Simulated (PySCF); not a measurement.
# C4H6F2O2: a tour of settings, part 2 of 2

PySCF 2.14.0. Atoms count from 0. Earlier steps stand in the parts before.

### Step 6. J couplings: BHandHLYP/Sadlej pVTZ

The job: settings as JSON, then the geometry in Å.

```
{"job": {"kind": "j", "xc": "BHandHLYP", "basis": "Sadlej pVTZ"}, "charge": 0, "multiplicity": 1}
C     -1.075157     0.866857     0.784992
C     -0.394643    -0.209118    -0.020514
O      0.899734    -0.536303     0.434166
C      1.902848     0.205459    -0.091521
F      3.041511    -0.490842     0.000519
F      2.105282     1.344263     0.624861
C     -1.123365    -1.292879    -0.686185
O     -0.550404    -0.217395    -1.395264
H     -0.474574     1.774031     0.775350
H     -1.184844     0.530038     1.812551
H     -2.051672     1.080307     0.360388
H      1.740247     0.498925    -1.144373
H     -2.205418    -1.307591    -0.655478
H     -0.630222    -2.246226    -0.821657
```

With the program's defaults for keys left out, this is: BHandHLYP/Sadlej pVTZ indirect spin-spin coupling, non-relativistic, gas phase.

The program printed:

```text
coarse grid: 12408 points
cycle   1  E = -505.8317337351  dE =  1.683e+00  |g| = 1.003e+00  |ddm| = 1.792e+01
cycle   2  E = -505.8073771823  dE =  2.436e-02  |g| = 1.127e+00  |ddm| = 6.365e+00
cycle   3  E = -506.0226350559  dE = -2.153e-01  |g| = 8.178e-02  |ddm| = 3.736e+00
cycle   4  E = -506.0234638627  dE = -8.288e-04  |g| = 5.448e-02  |ddm| = 4.118e-01
cycle   5  E = -506.0240143014  dE = -5.504e-04  |g| = 9.950e-03  |ddm| = 1.261e-01
cycle   6  E = -506.0240330468  dE = -1.875e-05  |g| = 2.290e-03  |ddm| = 3.207e-02
cycle   7  E = -506.0240343333  dE = -1.286e-06  |g| = 3.985e-04  |ddm| = 1.068e-02
final grid: 122688 points
cycle   8  E = -506.0360451123  dE = -1.871e-05  |g| = 3.396e-03  |ddm| = 3.456e-01
cycle   9  E = -506.0360455280  dE = -4.158e-07  |g| = 3.308e-03  |ddm| = 5.446e-02
cycle  10  E = -506.0360474956  dE = -1.968e-06  |g| = 3.027e-04  |ddm| = 1.479e-02
cycle  11  E = -506.0360475099  dE = -1.426e-08  |g| = 1.616e-04  |ddm| = 1.416e-03
cycle  12  E = -506.0360475151  dE = -5.242e-09  |g| = 4.449e-05  |ddm| = 7.667e-04
cycle  13  E = -506.0360475155  dE = -3.805e-10  |g| = 8.803e-06  |ddm| = 1.765e-04
converged SCF energy = -506.0360475155

Indirect spin-spin couplings (Hz)
  i      j    bonds     total        FC       PSO       DSO        SD
  0 C    1 C    1     65.669    66.447    -1.100     0.322         -
  0 C    2 O    2     -3.683    -3.987     0.324    -0.020         -
  0 C    3 C    3     -0.222    -0.229    -0.003     0.011         -
  0 C    4 F    4      1.277     1.584     0.031    -0.302    -0.035
  0 C    6 C    2      1.785     1.896    -0.092    -0.019         -
  0 C    7 O    2     -3.781    -4.013     0.225     0.008         -
  0 C    8 H    1    132.894   131.460     0.582     0.851         -
  0 C    9 H    1    133.164   131.672     0.692     0.800         -
  0 C   10 H    1    131.928   130.449     0.674     0.805         -
  0 C   11 H    4      0.237     0.272     0.040    -0.074         -
  0 C   12 H    3      0.811     0.783    -0.001     0.029         -
  0 C   13 H    3     -0.335    -0.177     0.299    -0.457         -
  1 C    2 O    1     23.255    22.966     0.508    -0.220         -
  1 C    3 C    2     -1.281    -1.171    -0.199     0.088         -
  1 C    4 F    3      5.907     6.120    -0.566    -0.314     0.668
  1 C    5 F    3     -2.678    -2.608     0.086     0.040    -0.197
  1 C    6 C    1     42.088    42.726    -0.950     0.312         -
  1 C    7 O    1     29.075    27.073     2.171    -0.168         -
  1 C    8 H    2    -10.992   -10.961    -0.247     0.217         -
  1 C    9 H    2     -7.335    -7.335    -0.207     0.207         -
  1 C   10 H    2     -5.521    -5.583    -0.100     0.162         -
  1 C   11 H    3      2.968     2.874    -0.252     0.346         -
  1 C   12 H    2     -2.751    -2.794     0.169    -0.126         -
  1 C   13 H    2     -5.277    -5.215     0.061    -0.123         -
  2 O    3 C    1     15.599    11.699     4.128    -0.228         -
  2 O    4 F    2    -48.511   -52.005     4.318    -0.048    -0.775
  2 O    5 F    2    -28.390   -20.939    -2.646    -0.018    -4.787
  2 O    6 C    2     -8.396    -8.425     0.044    -0.015         -
  2 O    8 H    3     -0.347    -0.416     0.127    -0.059         -
  2 O    9 H    3     -0.086    -0.013     0.009    -0.083         -
  2 O   10 H    3     -5.534    -5.691    -0.060     0.217         -
  2 O   11 H    2     -2.895    -3.377     0.454     0.028         -
  2 O   12 H    3     -1.347    -1.443    -0.123     0.219         -
  2 O   13 H    3     -0.078    -0.037     0.089    -0.129         -
  3 C    4 F    1   -279.544  -268.179   -21.534     1.282     8.887
  3 C    5 F    1   -290.526  -284.339   -17.776     1.307    10.283
  3 C    6 C    3      4.233     4.335    -0.052    -0.049         -
  3 C    7 O    3     -2.668    -2.869     0.243    -0.041         -
  3 C    8 H    4     -0.165    -0.244    -0.190     0.269         -
  3 C    9 H    4     -0.217    -0.177     0.110    -0.150         -
  3 C   10 H    4     -0.193    -0.126     0.180    -0.246         -
  3 C   11 H    1    225.574   224.773    -1.010     1.811         -
  3 C   12 H    4      1.656     1.772     0.242    -0.358         -
  3 C   13 H    4     -0.446    -0.402     0.021    -0.064         -
  4 F    5 F    2    179.478   121.873     4.570    -0.354    53.389
  4 F    6 C    4     -0.847    -0.741     0.139    -0.225    -0.019
  4 F    7 O    4     -0.154    -0.544     0.293     0.095     0.002
  4 F    8 H    5     -0.446     0.208     0.394    -1.040    -0.008
  4 F    9 H    5     -0.715    -0.230     0.552    -1.001    -0.036
  4 F   10 H    5      1.433     1.961     0.790    -1.351     0.033
  4 F   11 H    2     63.987    69.133    -1.127    -0.629    -3.391
  4 F   12 H    5     -0.151     0.171     0.894    -1.248     0.033
  5 F    6 C    4      2.930     3.218     0.113    -0.336    -0.065
  5 F    7 O    4      0.245     0.124     0.006     0.070     0.045
  5 F    8 H    5      2.913     3.077    -2.071     1.748     0.160
  5 F    9 H    5     -0.361    -0.157    -0.051    -0.052    -0.101
  5 F   10 H    5     -0.753    -0.586     0.634    -0.797    -0.004
  5 F   11 H    2     82.178    87.925    -1.679    -0.413    -3.655
  5 F   13 H    5     -0.325     0.012     0.792    -1.201     0.072
  6 C    7 O    1     23.279    24.571    -1.173    -0.119         -
  6 C    8 H    3      7.974     8.200     0.242    -0.468         -
  6 C    9 H    3      1.564     1.663     0.037    -0.136         -
  6 C   10 H    3      1.144     1.089     0.003     0.052         -
  6 C   12 H    1    180.000   179.277    -0.301     1.023         -
  6 C   13 H    1    184.759   184.096    -0.384     1.048         -
  7 O    8 H    3      0.204     0.148     0.001     0.055         -
  7 O    9 H    3     -3.882    -4.146    -0.005     0.270         -
  7 O   10 H    3     -0.576    -0.503    -0.041    -0.032         -
  7 O   11 H    4      0.178     0.306     0.208    -0.335         -
  7 O   12 H    2     -5.867    -5.169    -0.873     0.175         -
  7 O   13 H    2     -5.969    -5.349    -0.784     0.163         -
  8 H    9 H    2    -15.774   -15.354     1.734    -2.154         -
  8 H   10 H    2    -14.997   -14.542     1.756    -2.211         -
  8 H   11 H    5      0.150     0.025    -0.415     0.540         -
  8 H   12 H    4     -0.873    -0.445     1.081    -1.509         -
  8 H   13 H    4      0.947     1.504     1.409    -1.966         -
  9 H   10 H    2    -14.433   -13.917     1.906    -2.421         -
  9 H   11 H    5     -0.361     0.004     0.990    -1.355         -
  9 H   12 H    4     -0.330    -0.251     0.189    -0.268         -
 10 H   11 H    5     -0.184     0.028     0.563    -0.774         -
 10 H   12 H    4      0.439     0.047    -0.970     1.362         -
 10 H   13 H    4     -0.253     0.222     1.256    -1.730         -
 11 H   12 H    5     -0.297     0.060     1.034    -1.392         -
 12 H   13 H    2      3.706     4.470     2.078    -2.843         -
```

It took 60 s on 1 thread of Arm Neoverse V1, shared host; peak memory 0.99 GiB.

The basis is not made for couplings: without tight functions at the nuclei these values are rough.

Beyond four bonds or across contacts, the largest of 1 Hz or more: F5–H8 2.9 Hz, F4–H10 1.4 Hz.

Couplings of 1 Hz or more over one to four bonds, nine at most for each number, with means over like pairs (isotopes 13C, 19F, 1H, 17O):

| pair | bonds | J (Hz) | Fermi contact (Hz) | dihedral (°) |
| --- | --- | --- | --- | --- |
| C3–F5 | 1 | -290.5 | -284.3 | – |
| C3–F4 | 1 | -279.5 | -268.2 | – |
| C3–H11 | 1 | 225.6 | 224.8 | – |
| C6–H13 | 1 | 184.8 | 184.1 | – |
| C6–H12 | 1 | 180.0 | 179.3 | – |
| C0–H8 | 1 | 132.7 | 131.2 | – |
| C0–C1 | 1 | 65.7 | 66.4 | – |
| C1–C6 | 1 | 42.1 | 42.7 | – |
| C1–O7 | 1 | 29.1 | 27.1 | – |
| F4–F5 | 2 | 179.5 | 121.9 | – |
| F5–H11 | 2 | 82.2 | 87.9 | – |
| F4–H11 | 2 | 64.0 | 69.1 | – |
| O2–F4 | 2 | -48.5 | -52.0 | – |
| O2–F5 | 2 | -28.4 | -20.9 | – |
| H8–H9 | 2 | -15.1 | -14.6 | – |
| O2–C6 | 2 | -8.4 | -8.4 | – |
| C1–H8 | 2 | -7.9 | -8.0 | – |
| O7–H13 | 2 | -6.0 | -5.3 | – |
| C1–F4 | 3 | 5.9 | 6.1 | -157 |
| C3–C6 | 3 | 4.2 | 4.3 | 120 |
| C6–H8 | 3 | 3.6 | 3.7 | – |
| C1–H11 | 3 | 3.0 | 2.9 | -35 |
| C1–F5 | 3 | -2.7 | -2.6 | 87 |
| C3–O7 | 3 | -2.7 | -2.9 | 54 |
| O2–H8 | 3 | -2.0 | -2.0 | – |
| O7–H8 | 3 | -1.4 | -1.5 | – |
| O2–H12 | 3 | -1.3 | -1.4 | 152 |
| F5–C6 | 4 | 2.9 | 3.2 | – |
| C3–H12 | 4 | 1.7 | 1.8 | – |
| C0–F4 | 4 | 1.3 | 1.6 | – |

Means hide unlike values in this fixed geometry: C1–H8 from -11.0 to -5.5 Hz; C6–H8 from 1.1 to 8.0 Hz; O2–H8 from -5.5 to -0.1 Hz. They hold only if the pairs exchange fast.

The spin-dipole term was solved for some atoms only; pairs without it lack that part.

The response was solved for the nuclei of C, F, H alone, so couplings that need other nuclei can be missing.

Quadrupole couplings from the field gradients of the same density:

| atom | isotope | eQq/h (MHz) | η |
| --- | --- | --- | --- |
| O7 | 17O | 12.4 | 0.09 |
| O2 | 17O | -11.1 | 0.95 |

Joined with the shifts from before (PBE0/pcSseg-1, unscaled), the couplings predict the line list below for 500 MHz.

¹H NMR δ 6.58 (dd, J = 82.2, 64.0 Hz, 1H), 2.88 (d, J = 3.7 Hz, 1H), 2.45 (d, J = 3.7 Hz, 1H), 1.80 (s, 3H).

### Step 7. Run by run: electronic excitations

Excitations and ground-state properties, with basis size and wall time:

| run | lowest singlet (eV) | brightest (eV) | f | gap (eV) | α (Å³) | μ (D) | functions | time |
| --- | --- | --- | --- | --- | --- | --- | --- | --- |
| PBE0/def2-SVPD | 8.28 | 8.86 | 0.032 | 9.46 | 8.34 | 3.05 | 220 | 42 s |
| mPW1PW91/cc-pVDZ | 8.98 | 8.98 | 0.003 | 10.58 | 6.99 | 2.77 | 142 | 15 s |

### Step 8. Summary of results

The summary covers parts 1 to 2.

```
                                                                  quantity                                            value
                                    ¹³C shifts against TMS (PBE0/pcSseg-1)                      123.8, 80.1, 53.1, 22.6 ppm
    ¹H shifts against TMS (PBE0/pcSseg-1, means over atoms taken as alike)                       6.58, 2.88, 2.45, 1.80 ppm
                                    ¹⁷O shifts against H2O (PBE0/pcSseg-1)                                  154.2, 61.3 ppm
                                  ¹⁹F shifts against CFCl3 (PBE0/pcSseg-1)                                -91.7, -106.8 ppm
potential on the surface of density 0.002 e/bohr³, 1st and 99th percentile                               -0.98 V and 1.22 V
                                           lowest singlet (PBE0/def2-SVPD)                      8.28 eV (150 nm), f = 0.011
                                  brightest single state of those computed                      state 4, 8.86 eV, f = 0.032
                                                            lowest triplet                                          7.91 eV
                     largest coupling of the table (BHandHLYP/Sadlej pVTZ)                         ¹J(C,F) C3–F5, -290.5 Hz
                                               range of the lowest singlet                                  8.28 to 8.98 eV
                                             property runs in this session  5, of which 1 failed and 0 gave unsound results
```

In words: Single values in the summary come from the first sound run of each kind (PBE0/pcSseg-1; PBE0/def2-SVPD; BHandHLYP/Sadlej pVTZ), which need not be the best level. H11 (hydrogen on an sp3 CH bonded to 2 F and O) lies farthest downfield among hydrogen, at 6.58 ppm; its carbon carries F and O, hence the downfield position. At PBE0/pcSseg-1: The largest span, 291 ppm, is at O7, where the paramagnetic term is -122 ppm. The first singlet state (HOMO→LUMO 0.92) lies at 8.28 eV and is weak; of the 6 states computed, the strongest absorption comes from state 4 at 8.86 eV. The lowest triplet lies 0.37 eV below the lowest singlet (triplets in Tamm-Dancoff, singlets in full TDDFT). At PBE0/def2-SVPD, states above −ε(HOMO) (8.82 eV) lie where TDDFT describes them poorly and they hang on the basis; the brightest is among them. Of the pairs tabulated at BHandHLYP/Sadlej pVTZ, C3–F5 couples most strongly (-290.5 Hz; Fermi contact -284.3 Hz). Couplings across rotatable bonds belong to this one conformer; where others are populated, the observed values are averages. Density functionals describe couplings to fluorine poorly, F–F couplings above all, so those rows are rough. The lowest singlet runs from 8.28 eV (PBE0/def2-SVPD) to 8.98 eV (mPW1PW91/cc-pVDZ), while the orbital gap spans 9.46 to 10.58 eV. Some runs use the Tamm-Dancoff approximation and others full TDDFT, which shifts states apart from functional and basis. The lowest state need not be the same one in every run. The runs solved for a few states only, so the brightest column depends on that window. Couplings from bases without tight functions are rough.
